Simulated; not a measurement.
# TiNi3: one candidate structure, part 2 of 2

Where does TiNi3 go from the start given, A15 type (Pm-3n, No. 223)?

DFT PBE, scalar-relativistic, plane waves, PAW.

## (3) Full relaxation

input.yaml

```yaml
crystal:
  lattice:
    - [4.5654280191, 0.0, 0.0]
    - [0.0, 4.5654280191, 0.0]
    - [0.0, 0.0, 4.5654280191]
  atoms:
    - { symbol: Ti, position: [0.0, 0.0, 0.0] }
    - { symbol: Ti, position: [0.5, 0.5, 0.5] }
    - { symbol: Ni, position: [0.0, 0.5, 0.25] }
    - { symbol: Ni, position: [0.0, 0.5, 0.75] }
    - { symbol: Ni, position: [0.25, 0.0, 0.5] }
    - { symbol: Ni, position: [0.75, 0.0, 0.5] }
    - { symbol: Ni, position: [0.5, 0.75, 0.0] }
    - { symbol: Ni, position: [0.5, 0.25, 0.0] }
basis:
  ecutwfc: 420
kpoints:
  mp_grid: { grid: [8, 8, 8] }
hamiltonian:
  xc: pbe
scf:
  occupations: { method: gaussian, width: 0.1 }
output:
  forces: true
  stress: true
  eigenvalues: true
relax:
  adjacent_minimum: "off"
  f_tol: 0.01
  max_steps: 80
  cell: { stress_tol: 0.05 }
```

The run is started by

```bash
> dft run input.yaml --threads 1 --pin off --max-ram 2560MiB --backend cpu --events-out ev --progress --plain --runs-dir out
```

Standard output:

```text
Warning: RAYON_NUM_THREADS=1 ignored (pool sized by the plan → 1); use --threads N
Engine: dft, x86_64-unknown-linux-gnu
Pseudopotentials: kind: paw
Pseudopotential: Ti, paw, valence charge 12, recommended cutoff 420 eV (normal), Ti.paw
Pseudopotential: Ni, paw, valence charge 18, recommended cutoff 420 eV (normal), Ni.paw
Functional definition: PBE
  parameter kappa = 0.804
  parameter beta = 0.06672455060314922
  exchange = pbe_x(kappa = kappa, mu = beta*pi^2/3)
  correlation = pbe_c(beta = beta)
Crystal: 8 atoms, lattice volume = 95.158 Å³
Basis set: ecut = 420 eV, 1863 PW (Γ), exchange–correlation on 64×64×64 points (8 copies of the dense FFT grid, shifted against one another)
Bands: 80, of which v1, the nominal top of the filled ones, is band 66 counted from 1 (65 counted from 0)
Symmetry: 48 space group operations
Space group: Pm-3n (ITA 223), of the structure as read, at distance tolerance 4.6e-5 Å
k-points: 35 of 512
Non-local potential: Ti, projectors of the file, l = 0: 3, l = 1: 2, l = 2: 3, l = 3: 1
Non-local potential: Ni, projectors of the file, l = 0: 3, l = 1: 2, l = 2: 3, l = 3: 1
PAW form: soft (Blöchl's): semilocal exchange-correlation on the pseudo side does not see the compensation charge
PAW one-centre angular grid: Ti, 590 points (default); XC on 64 Gauss nodes
PAW one-centre angular grid: Ni, 590 points (default); XC on 64 Gauss nodes
Initial density: superposition of atomic densities (neutral atoms: chi_scale 0, normalization atom), corrected by the library's trained network
Initial wavefunctions: pseudopotential atomic-orbital guess
Functional: x = pbe(κ = 0.804, μ = 0.2195149727645171), c = pbe(β = 0.06672455060314922)
SCF iter   1: F=—  HF=-40040.228933 eV  |F-HF|=—  |Δ(HF+E_count)|=         —  Δρ=8.32e-3  dr2=4.20e-2  ethr=1.77e-3  ⟨swp⟩=4.2  Hψ=7957  notcnv=0  defer=2
preconditioner: auto → Kerker (q_TF=auto, 2.881 Å⁻¹)  [metal: Δε(μ)=0.028 eV  Ē_g=9.335 eV  σ=0.100 eV  W_gap=0.16  n_scr=32 (ndim 8)  ℏωp=34.0 eV  f_vac=0.000  D(μ)=6.41/eV (n_scr^D=80)]
SCF iter   2: F=—  HF=-40040.226444 eV  |F-HF|=—  |Δ(HF+E_count)|=   2.49e-3  Δρ=2.85e-3  dr2=5.27e-3  ethr=3.18e-5  ⟨swp⟩=2.2  Hψ=5098  notcnv=0  defer=9
SCF iter   3: F=—  HF=-40040.226127 eV  |F-HF|=—  |Δ(HF+E_count)|=   3.17e-4  Δρ=1.14e-3  dr2=9.43e-4  ethr=3.99e-6  ⟨swp⟩=1.3  Hψ=2680  notcnv=0  defer=9
SCF iter   4: F=—  HF=-40040.226062 eV  |F-HF|=—  |Δ(HF+E_count)|=   6.55e-5  Δρ=1.61e-4  dr2=1.45e-5  ethr=7.14e-7  ⟨swp⟩=1.9  Hψ=2970  notcnv=0  defer=9
SCF iter   5: F=—  HF=-40040.226010 eV  |F-HF|=—  |Δ(HF+E_count)|=   5.20e-5  Δρ=7.60e-5  dr2=4.45e-6  ethr=1.10e-8  ⟨swp⟩=2.0  Hψ=4409  notcnv=0  defer=9
SCF iter   6: F=-40040.226009 eV  HF=-40040.226009 eV  |F-HF|=3.07e-8  |Δ(HF+E_count)|=   5.89e-7  Δρ=9.46e-6  dr2=6.95e-8  ethr=7.58e-11  ⟨swp⟩=7.5  Hψ=12558  notcnv=0
SCF 1 converged in 6 iterations: F = -40040.226009 eV  dr2 = 6.95e-8
relax step   1: F+E_penalty+E_count = -40040.22600904 eV  Δ(F+E_penalty+E_count) = +0.000e0 eV  max|allowed force component| = 4.308e-17 eV/Å  Δτ_max = 0.0000 Å  P = +3.682 GPa  Ω = 95.158 Å³  (6 SCF iters, dr2 threshold 1.00e-7 eV, accepted)
Crystal: 8 atoms, lattice volume = 96.441 Å³
Initial density: handed on by an earlier stage of this run
Initial wavefunctions: those handed on with the density
iter 1 solved again at ethr=5.00e-6 eV; its pass at ethr=3.10e-3 eV (dr2=6.61e-3 eV) is discarded
SCF iter   1: F=—  HF=-40040.245418 eV  |F-HF|=—  |Δ(HF+E_count)|=         —  Δρ=3.07e-3  dr2=6.99e-3  ethr=5.00e-6  ⟨swp⟩=1.3  Hψ=10873  notcnv=0
preconditioner: auto → Kerker (q_TF=auto, 2.875 Å⁻¹)  [metal: Δε(μ)=0.030 eV  Ē_g=9.265 eV  σ=0.100 eV  W_gap=0.17  n_scr=32 (ndim 8)  ℏωp=33.8 eV  f_vac=0.000  D(μ)=6.50/eV (n_scr^D=80)]
SCF iter   2: F=—  HF=-40040.244872 eV  |F-HF|=—  |Δ(HF+E_count)|=   5.46e-4  Δρ=9.73e-4  dr2=9.05e-4  ethr=5.00e-6  ⟨swp⟩=1.0  Hψ=2800  notcnv=0
SCF iter   3: F=—  HF=-40040.244789 eV  |F-HF|=—  |Δ(HF+E_count)|=   8.26e-5  Δρ=2.56e-4  dr2=7.37e-5  ethr=6.86e-7  ⟨swp⟩=1.0  Hψ=2800  notcnv=0
SCF iter   4: F=—  HF=-40040.244744 eV  |F-HF|=—  |Δ(HF+E_count)|=   4.49e-5  Δρ=6.58e-5  dr2=1.57e-6  ethr=5.58e-8  ⟨swp⟩=1.9  Hψ=3746  notcnv=0
iter 5 did not close the SCF: its close was put off for the readings that it lacked (scf_convergence_deferred on its scf_iter line)
SCF iter   5: F=-40040.244745 eV  HF=-40040.244745 eV  |F-HF|=6.03e-8  |Δ(HF+E_count)|=   1.11e-6  Δρ=1.08e-5  dr2=8.97e-8  ethr=1.19e-9  ⟨swp⟩=2.0  Hψ=4361  notcnv=0
SCF iter   6: F=-40040.244745 eV  HF=-40040.244745 eV  |F-HF|=3.57e-9  |Δ(HF+E_count)|=   2.23e-9  Δρ=3.74e-6  dr2=9.36e-9  ethr=6.79e-11  ⟨swp⟩=2.1  Hψ=8057  notcnv=0
SCF 2 converged in 6 iterations: F = -40040.244745 eV  dr2 = 9.36e-9
relax step   2: F+E_penalty+E_count = -40040.24474541 eV  Δ(F+E_penalty+E_count) = -1.874e-2 eV  max|allowed force component| = 5.667e-17 eV/Å  Δτ_max = 0.0000 Å  P = +1.130 GPa  Ω = 96.441 Å³  energy of the carried Pulay correction = -4.095e-4 eV  (6 SCF iters, dr2 threshold 8.00e-7 eV, accepted)
Crystal: 8 atoms, lattice volume = 97.021 Å³
iter 1 solved again at ethr=1.21e-6 eV; its pass at ethr=3.10e-3 eV (dr2=1.60e-3 eV) is discarded
SCF iter   1: F=—  HF=-40040.246831 eV  |F-HF|=—  |Δ(HF+E_count)|=         —  Δρ=1.36e-3  dr2=1.37e-3  ethr=1.21e-6  ⟨swp⟩=2.0  Hψ=10691  notcnv=0
preconditioner: auto → Kerker (q_TF=auto, 2.872 Å⁻¹)  [metal: Δε(μ)=0.029 eV  Ē_g=9.235 eV  σ=0.100 eV  W_gap=0.16  n_scr=32 (ndim 8)  ℏωp=33.7 eV  f_vac=0.000  D(μ)=6.54/eV (n_scr^D=80)]
SCF iter   2: F=—  HF=-40040.246726 eV  |F-HF|=—  |Δ(HF+E_count)|=   1.05e-4  Δρ=4.49e-4  dr2=1.86e-4  ethr=1.04e-6  ⟨swp⟩=1.0  Hψ=2800  notcnv=0
SCF iter   3: F=—  HF=-40040.246662 eV  |F-HF|=—  |Δ(HF+E_count)|=   6.43e-5  Δρ=8.95e-5  dr2=9.78e-6  ethr=1.41e-7  ⟨swp⟩=1.0  Hψ=2800  notcnv=0
iter 4 did not close the SCF: its close was put off for the readings that it lacked (scf_convergence_deferred on its scf_iter line)
SCF iter   4: F=-40040.246663 eV  HF=-40040.246663 eV  |F-HF|=5.04e-8  |Δ(HF+E_count)|=   1.03e-6  Δρ=2.96e-5  dr2=3.49e-7  ethr=7.41e-9  ⟨swp⟩=2.0  Hψ=3647  notcnv=0
iter 5 did not close the SCF: its close was put off for the readings that it lacked (scf_convergence_deferred on its scf_iter line)
SCF iter   5: F=-40040.246663 eV  HF=-40040.246663 eV  |F-HF|=2.09e-8  |Δ(HF+E_count)|=   1.25e-7  Δρ=5.39e-6  dr2=3.18e-8  ethr=2.64e-10  ⟨swp⟩=2.2  Hψ=4201  notcnv=0
SCF iter   6: F=-40040.246663 eV  HF=-40040.246663 eV  |F-HF|=2.53e-9  |Δ(HF+E_count)|=  9.90e-10  Δρ=2.23e-6  dr2=3.86e-9  ethr=2.41e-11  ⟨swp⟩=2.2  Hψ=6956  notcnv=0
SCF 3 converged in 6 iterations: F = -40040.246663 eV  dr2 = 3.86e-9
relax step   3: F+E_penalty+E_count = -40040.24666278 eV  Δ(F+E_penalty+E_count) = -1.917e-3 eV  max|allowed force component| = 5.609e-17 eV/Å  Δτ_max = 0.0000 Å  P = +0.037 GPa  Ω = 97.021 Å³  energy of the carried Pulay correction = -5.926e-4 eV  (6 SCF iters, dr2 threshold 8.00e-7 eV, accepted)
Initial wavefunctions: pseudopotential atomic-orbital guess (no wavefunctions were taken with the density)
iter 1 solved again at ethr=4.79e-8 eV; its pass at ethr=3.10e-3 eV (dr2=6.33e-5 eV) is discarded
SCF iter   1: F=—  HF=-40040.247097 eV  |F-HF|=—  |Δ(HF+E_count)|=         —  Δρ=2.67e-4  dr2=1.53e-6  ethr=4.79e-8  ⟨swp⟩=3.1  Hψ=15958  notcnv=0
preconditioner: auto → Kerker (q_TF=auto, 2.872 Å⁻¹)  [metal: Δε(μ)=0.027 eV  Ē_g=9.233 eV  σ=0.100 eV  W_gap=0.15  n_scr=32 (ndim 8)  ℏωp=33.7 eV  f_vac=0.000  D(μ)=6.56/eV (n_scr^D=80)]
SCF iter   2: F=—  HF=-40040.247174 eV  |F-HF|=—  |Δ(HF+E_count)|=   7.70e-5  Δρ=1.37e-4  dr2=6.14e-7  ethr=1.16e-9  ⟨swp⟩=2.8  Hψ=4800  notcnv=0
SCF iter   3: F=—  HF=-40040.247216 eV  |F-HF|=—  |Δ(HF+E_count)|=   4.20e-5  Δρ=1.27e-5  dr2=3.44e-8  ethr=4.65e-10  ⟨swp⟩=2.2  Hψ=3629  notcnv=0
SCF iter   4: F=—  HF=-40040.247216 eV  |F-HF|=—  |Δ(HF+E_count)|=   1.87e-7  Δρ=2.27e-6  dr2=1.43e-9  ethr=2.61e-11  ⟨swp⟩=2.0  Hψ=3993  notcnv=0
SCF iter   5: F=—  HF=-40040.247216 eV  |F-HF|=—  |Δ(HF+E_count)|=   3.95e-9  Δρ=1.55e-6  dr2=1.12e-9  ethr=1.08e-12  ⟨swp⟩=2.0  Hψ=4684  notcnv=0
SCF iter   6: F=-40040.247216 eV  HF=-40040.247216 eV  |F-HF|=7.28e-12  |Δ(HF+E_count)|=   1.96e-9  Δρ=9.38e-8  dr2=8.50e-12  ethr=1.00e-12  ⟨swp⟩=3.1  Hψ=10348  notcnv=0
SCF 4 converged in 6 iterations: F = -40040.247216 eV  dr2 = 8.50e-12
relax step   4: F+E_penalty+E_count = -40040.24721646 eV  Δ(F+E_penalty+E_count) = -5.537e-4 eV  max|allowed force component| = 8.066e-17 eV/Å  Δτ_max = 0.0000 Å  P = +0.027 GPa  Ω = 97.021 Å³  stress off target by 2.73e-2 GPa  SCF on the basis re-selected at this cell (its energy is not comparable with the rows above)  (6 SCF iters)
basis re-selected at this cell: Δ(F+E_penalty+E_count) = -5.537e-4 eV, ΔP = -0.010 GPa vs the last step (what re-selecting the basis moved, of the pressure what is left beyond the Pulay correction that the steps carried, after the strain that the cell walked since its last selection, with what the two solves' SCF thresholds leave and, on support functions, any second-order correction that the steps lacked; it is no measure of the basis error at this ecutwfc). This SCF's stress stands 2.73e-2 GPa from its target on what of the cell is left free (relax.cell.stress_tol is 5.00e-2 GPa) and its largest allowed force component is 8.07e-17 eV/Å (relax.f_tol is 1.00e-2 eV/Å): within both
SCF converged after 6 iterations
Free energy (F): -40040.247216 eV
Harris-Foulkes:  -40040.247216 eV  (|F-HF|=7.28e-12)
Internal energy: -40040.214398 eV  (E = F + TS)
E sigma→0 (E₀):  -40040.230807 eV
Entropy (-TS):   -0.032819 eV (-4.102 meV/atom)
Fermi energy:    16.871241 eV
--- Per-component energies (eV) ---
  E_band       = -2054.507795
  E_kinetic    = 2247.837434
  E_local      = -23507.044409  (includes V_loc(G=0)·N_el)
  E_nonlocal   = 3830.035667
  E_hartree    = 9890.806015
  E_xc         = -706.190106
  E_vxc        = -903.229107  (∫ρ·V_xc dr)
  E_paw        = -11878.462889  (= ΣΔE_a)
  E_vpaw       = -3503.723275  (= ΣTr[D̂ρ^β])
  E_aug_tail   = 0.003524  (compensation charges beyond the density's cutoff)
  E_ewald      = -19917.199634
  E_smearing   = -0.032819  (= −TS)
  E_closure    = -0.000000  (closes the sum)
  Σ components = -40040.247216   (vs F -40040.247216, Δ=0.00e0)
--- Forces (eV/Å), atoms counted from 1 ---
  atom   1  Ti     0.00000000    -0.00000000    -0.00000000
  atom   2  Ti     0.00000000     0.00000000     0.00000000
  atom   3  Ni     0.00000000    -0.00000000     0.00000000
  atom   4  Ni    -0.00000000     0.00000000    -0.00000000
  atom   5  Ni    -0.00000000    -0.00000000    -0.00000000
  atom   6  Ni     0.00000000     0.00000000     0.00000000
  atom   7  Ni    -0.00000000    -0.00000000    -0.00000000
  atom   8  Ni     0.00000000     0.00000000     0.00000000
  max |Σ_I F_I| component: 3.93e-17 eV/Å
--- Stress (GPa, compression-positive) ---
        0.027312       0.000000       0.000000
        0.000000       0.027312       0.000000
        0.000000       0.000000       0.027312
  P = ⅓ Tr σ = 0.0273 GPa (0.273 kbar)
--- Band table (eV; the first three rows and the last of 35) ---
  k-point 0: bands = ["-86.0752", "-86.0693", "-86.0693", "-86.0398", "-86.0398", "-86.0398", "-46.6504", "-46.6504", "-46.6362", "-46.4608", "-46.4608", "-46.4608", "-46.4247", "-46.4247", "-46.4247", "-46.4204", "-46.4204", "-46.4204", "-46.4101", "-46.4101", "-46.4101", "-46.3781", "-46.3781", "-46.3781", "-39.9228", "-39.9191", "-16.2039", "-16.2039", "-16.2039", "-16.1894", "-16.1894", "-16.1894", "8.7808", "12.5311", "12.5311", "13.7362", "13.7362", "13.7362", "13.8901", "13.9160", "14.2523", "14.2523", "14.2523", "14.4250", "14.4250", "14.4250", "14.5198", "14.7570", "14.7570", "14.8788", "14.8788", "14.8788", "15.4235", "15.4235", "15.9248", "15.9248", "15.9248", "16.2463", "16.2463", "16.2463", "16.2481", "16.2481", "16.2481", "16.2745", "16.2745", "18.2215", "18.2215", "18.2701", "18.2701", "18.2701", "18.2885", "18.2885", "18.2885", "18.3369", "18.3369", "18.3369", "20.9217", "22.2220", "22.2220", "25.8780"]
  k-point 1: bands = ["-86.0746", "-86.0695", "-86.0685", "-86.0410", "-86.0398", "-86.0398", "-46.6501", "-46.6457", "-46.6313", "-46.4604", "-46.4604", "-46.4594", "-46.4263", "-46.4263", "-46.4261", "-46.4201", "-46.4186", "-46.4186", "-46.4107", "-46.4107", "-46.4105", "-46.3883", "-46.3781", "-46.3781", "-39.9225", "-39.9192", "-16.2040", "-16.2032", "-16.2032", "-16.1906", "-16.1898", "-16.1898", "8.9055", "12.4251", "12.6182", "13.5670", "13.7183", "13.7183", "13.9234", "14.0260", "14.1624", "14.1624", "14.2639", "14.2771", "14.4498", "14.4498", "14.5095", "14.5469", "14.8756", "14.9630", "15.0001", "15.0001", "15.4557", "15.5302", "15.8589", "15.8589", "15.8946", "16.1725", "16.2126", "16.2126", "16.2185", "16.2861", "16.2861", "16.2958", "16.3385", "17.7937", "17.7937", "17.8918", "18.1772", "18.2870", "18.3271", "18.3482", "18.4127", "18.4127", "18.8379", "18.8379", "21.1717", "22.1234", "22.5466", "24.6528"]
  k-point 2: bands = ["-86.0736", "-86.0699", "-86.0657", "-86.0443", "-86.0398", "-86.0398", "-46.6493", "-46.6437", "-46.6059", "-46.4595", "-46.4595", "-46.4554", "-46.4306", "-46.4283", "-46.4283", "-46.4189", "-46.4170", "-46.4163", "-46.4163", "-46.4119", "-46.4119", "-46.4116", "-46.3782", "-46.3782", "-39.9219", "-39.9193", "-16.2040", "-16.2014", "-16.2014", "-16.1938", "-16.1911", "-16.1911", "9.2713", "12.0643", "12.8389", "13.2825", "13.6717", "13.6717", "13.9038", "14.0151", "14.0151", "14.0224", "14.1272", "14.2959", "14.4810", "14.5149", "14.5149", "14.6166", "14.9623", "15.0491", "15.2278", "15.2278", "15.4807", "15.6081", "15.7463", "15.7463", "15.8665", "16.0988", "16.1466", "16.1466", "16.1619", "16.3319", "16.3536", "16.3536", "16.3896", "17.2418", "17.3274", "17.3274", "18.1283", "18.3285", "18.3742", "18.5872", "18.6065", "18.6065", "19.4963", "19.4963", "21.1838", "21.7332", "23.3366", "23.6715"]
  k-point 34: bands = ["-86.0555", "-86.0555", "-86.0555", "-86.0555", "-86.0555", "-86.0555", "-46.5140", "-46.5140", "-46.5140", "-46.5140", "-46.5140", "-46.5140", "-46.4518", "-46.4518", "-46.4274", "-46.4274", "-46.4274", "-46.4274", "-46.4274", "-46.4274", "-46.4187", "-46.4187", "-46.4187", "-46.4187", "-39.9186", "-39.9186", "-16.1992", "-16.1992", "-16.1992", "-16.1992", "-16.1992", "-16.1992", "12.7679", "12.7679", "12.7679", "12.7679", "12.7679", "12.7679", "13.7358", "13.7358", "14.4305", "14.4305", "14.4305", "14.4305", "14.6791", "14.6791", "14.6791", "14.6791", "14.6791", "14.6791", "14.9075", "14.9075", "14.9075", "14.9075", "14.9075", "14.9075", "15.9617", "15.9617", "15.9617", "15.9617", "15.9617", "15.9617", "16.9124", "16.9124", "16.9124", "16.9124", "16.9124", "16.9124", "17.9007", "17.9007", "18.8918", "18.8918", "18.8918", "18.8918", "19.6947", "19.6947", "19.6947", "19.6947", "19.6947", "19.6947"]
--- Relaxed structure (3 steps of the walk, 3 accepted, 1 SCFs on fresh bases) ---
  F+E_penalty+E_count = -40040.24721646 eV   max|allowed force component| = 8.066e-17 eV/Å   (the final SCF, on the basis selected at the relaxed cell)
  cell:  # Å, volume = 97.0206 Å³
    - [4.5950268474372296, -1.0432120532097527e-34, 1.7654357823549661e-34]
    - [-2.32716534946791e-34, 4.5950268474372296, -3.209883240645393e-35]
    - [1.1234591342258874e-34, -3.209883240645393e-35, 4.5950268474372296]
  atoms:
    - { symbol: Ti, position: [-1.7920424213228445e-35, 3.0382328407485006e-36, 1.3182840800535867e-36] }
    - { symbol: Ti, position: [0.5, 0.5, 0.5] }
    - { symbol: Ni, position: [9.612488083723938e-38, 0.5, 0.25] }
    - { symbol: Ni, position: [3.611549094313469e-36, 0.5, 0.7499999999999999] }
    - { symbol: Ni, position: [0.25, 1.520489632957639e-35, 0.5] }
    - { symbol: Ni, position: [0.7499999999999999, 1.534221758791531e-35, 0.5] }
    - { symbol: Ni, position: [0.5, 0.7499999999999999, -1.318284080053588e-36] }
    - { symbol: Ni, position: [0.5, 0.25, -3.515424213476235e-36] }
```

Run time: 97 s. Hardware: 1 thread of Intel Xeon Platinum 8259CL at 2.50GHz (Skylake/Cascade Lake), shared host; peak memory 0.55 GiB.

Relaxation path:

| step | energy from step 1 (eV/cell) | largest force component (eV/Å) | pressure (GPa) | volume (Å³) |
| --- | --- | --- | --- | --- |
| 1 | 0.0000 | 0.0000 | 3.68 | 95.16 |
| 2 | -0.0187 | 0.0000 | 1.13 | 96.44 |
| 3 | -0.0207 | 0.0000 | 0.04 | 97.02 |
| 4 | -0.0212 | 0.0000 | 0.03 | 97.02 |

Step 1 is the start. Step 4 repeats the geometry before it on a plane-wave basis chosen anew for that cell, so its energy need not be comparable with the rows above.

|  | before | after | change |
| --- | --- | --- | --- |
| a (Å) | 4.565 | 4.595 | +0.6 % |
| b (Å) | 4.565 | 4.595 | +0.6 % |
| c (Å) | 4.565 | 4.595 | +0.6 % |
| volume (Å³/atom) | 11.89 | 12.13 | +2.0 % |
| shortest distance (Å) | 2.283 | 2.298 | +0.6 % |
| space group (0.01 Å) | Pm-3n | Pm-3n | same |

The run keeps the 48 symmetry operations of the start, so it could not have lowered the symmetry.

## (4) Changed: mp_grid.grid [5, 5, 5], dr2_threshold 1.0e-08

input.yaml

```yaml
crystal:
  lattice:
    - [4.5950268474, 0.0, 0.0]
    - [0.0, 4.5950268474, 0.0]
    - [0.0, 0.0, 4.5950268474]
  atoms:
    - { symbol: Ti, position: [0.0, 0.0, 0.0] }
    - { symbol: Ti, position: [0.5, 0.5, 0.5] }
    - { symbol: Ni, position: [0.0, 0.5, 0.25] }
    - { symbol: Ni, position: [0.0, 0.5, 0.75] }
    - { symbol: Ni, position: [0.25, 0.0, 0.5] }
    - { symbol: Ni, position: [0.75, 0.0, 0.5] }
    - { symbol: Ni, position: [0.5, 0.75, 0.0] }
    - { symbol: Ni, position: [0.5, 0.25, 0.0] }
basis:
  ecutwfc: 420
kpoints:
  mp_grid: { grid: [5, 5, 5] }
hamiltonian:
  xc: pbe
scf:
  occupations: { method: gaussian, width: 0.1 }
  convergence: { dr2_threshold: 1.0e-08 }
output:
  forces: true
  eigenvalues: true
  stress: true
```

The run is started by

```bash
> dft run input.yaml --threads 1 --pin off --max-ram 2560MiB --backend cpu --events-out ev --progress --plain --runs-dir out
```

Standard output, shortened:

```text
Warning: output.stress: scf.convergence.dr2_threshold = 1e-8 eV is looser than the 8e-10 eV advised for a printed stress (1e-10 eV for each atom of the cell: 8). What an SCF threshold leaves in a stress goes as its square root, and in the free energy as the threshold itself, and one [...]
Warning: RAYON_NUM_THREADS=1 ignored (pool sized by the plan → 1); use --threads N
[...]
Pseudopotentials: kind: paw
Pseudopotential: Ti, paw, valence charge 12, recommended cutoff 420 eV (normal), Ti.paw
Pseudopotential: Ni, paw, valence charge 18, recommended cutoff 420 eV (normal), Ni.paw
Functional definition: PBE
[...]
Crystal: 8 atoms, lattice volume = 97.021 Å³
Basis set: ecut = 420 eV, 1863 PW (Γ), exchange–correlation on 64×64×64 points (8 copies of the dense FFT grid, shifted against one another)
Bands: 80, of which v1, the nominal top of the filled ones, is band 66 counted from 1 (65 counted from 0)
Symmetry: 48 space group operations
Space group: Pm-3n (ITA 223), of the structure as read, at distance tolerance 4.6e-5 Å
k-points: 10 of 125
[...]
SCF iter   7: F=-40040.235953 eV  HF=-40040.235953 eV  |F-HF|=3.79e-9  |Δ(HF+E_count)|=   3.06e-8  Δρ=3.55e-6  dr2=9.59e-9  ethr=7.58e-12  ⟨swp⟩=8.2  Hψ=3228  notcnv=0
[...]
SCF converged after 7 iterations
Free energy (F): -40040.235953 eV
[...]
E sigma→0 (E₀):  -40040.220762 eV
Entropy (-TS):   -0.030383 eV (-3.798 meV/atom)
Fermi energy:    16.878816 eV
[...]
--- Forces (eV/Å), atoms counted from 1 ---
  atom   1  Ti     0.00000000     0.00000000     0.00000000
  atom   2  Ti     0.00000000    -0.00000000     0.00000000
  atom   3  Ni    -0.00000000     0.00000000    -0.00000000
  atom   4  Ni     0.00000000     0.00000000     0.00000000
  atom   5  Ni    -0.00000000     0.00000000     0.00000000
  atom   6  Ni     0.00000000    -0.00000000     0.00000000
  atom   7  Ni    -0.00000000     0.00000000     0.00000000
  atom   8  Ni     0.00000000    -0.00000000     0.00000000
[...]
--- Stress (GPa, compression-positive) ---
        0.100251      -0.000000       0.000000
       -0.000000       0.100251       0.000000
        0.000000       0.000000       0.100251
  P = ⅓ Tr σ = 0.1003 GPa (1.003 kbar)
--- Band table (eV; the first three rows and the last of 10) ---
[...]
```

Run time: 5.2 s. Hardware: 1 thread of Intel Xeon Platinum 8259CL at 2.50GHz (Skylake/Cascade Lake), shared host; peak memory 0.45 GiB.

```tsv
run	ending	energy change	pressure (GPa)	gap (eV)	force (eV/Å)	cycles	time
step 3	converged	0	0.0	0.00	0.00	-	97 s
variant	converged	+1.4 meV/atom	0.1	0.00	0.00	7	5.2 s
```

Changing the k-point mesh and convergence setting moves the energy by +1.4 meV/atom. Sampling errors of the energy have no fixed sign. Of the settings changed, the mesh is the one that moves energies this far.

## (5) Results

The summary covers parts 1 to 2. Changes of volume or cell count from the first structure of part 1.

Formation energies count from the elements, computed with the same settings in runs not shown here.

| quantity | value |
| --- | --- |
| cell | a = 4.595 Å, b = 4.595 Å, c = 4.595 Å, α = 90.00°, β = 90.00°, γ = 90.00° |
| space group | Pm-3n (No. 223) |
| volume | 12.13 Å³/atom |
| gap on the mesh | none (metal) |
| formation energy from the elements | -0.321 eV/atom |

The space group stayed Pm-3n, and from the first guess the volume went from 11.89 to 12.13 Å³/atom. With -0.32 eV/atom it lies under the elements, which doesn't yet make it stable against other compounds of them. A spin-polarised run here lost its starting moments, which speaks against magnetism, though one start doesn't rule it out.
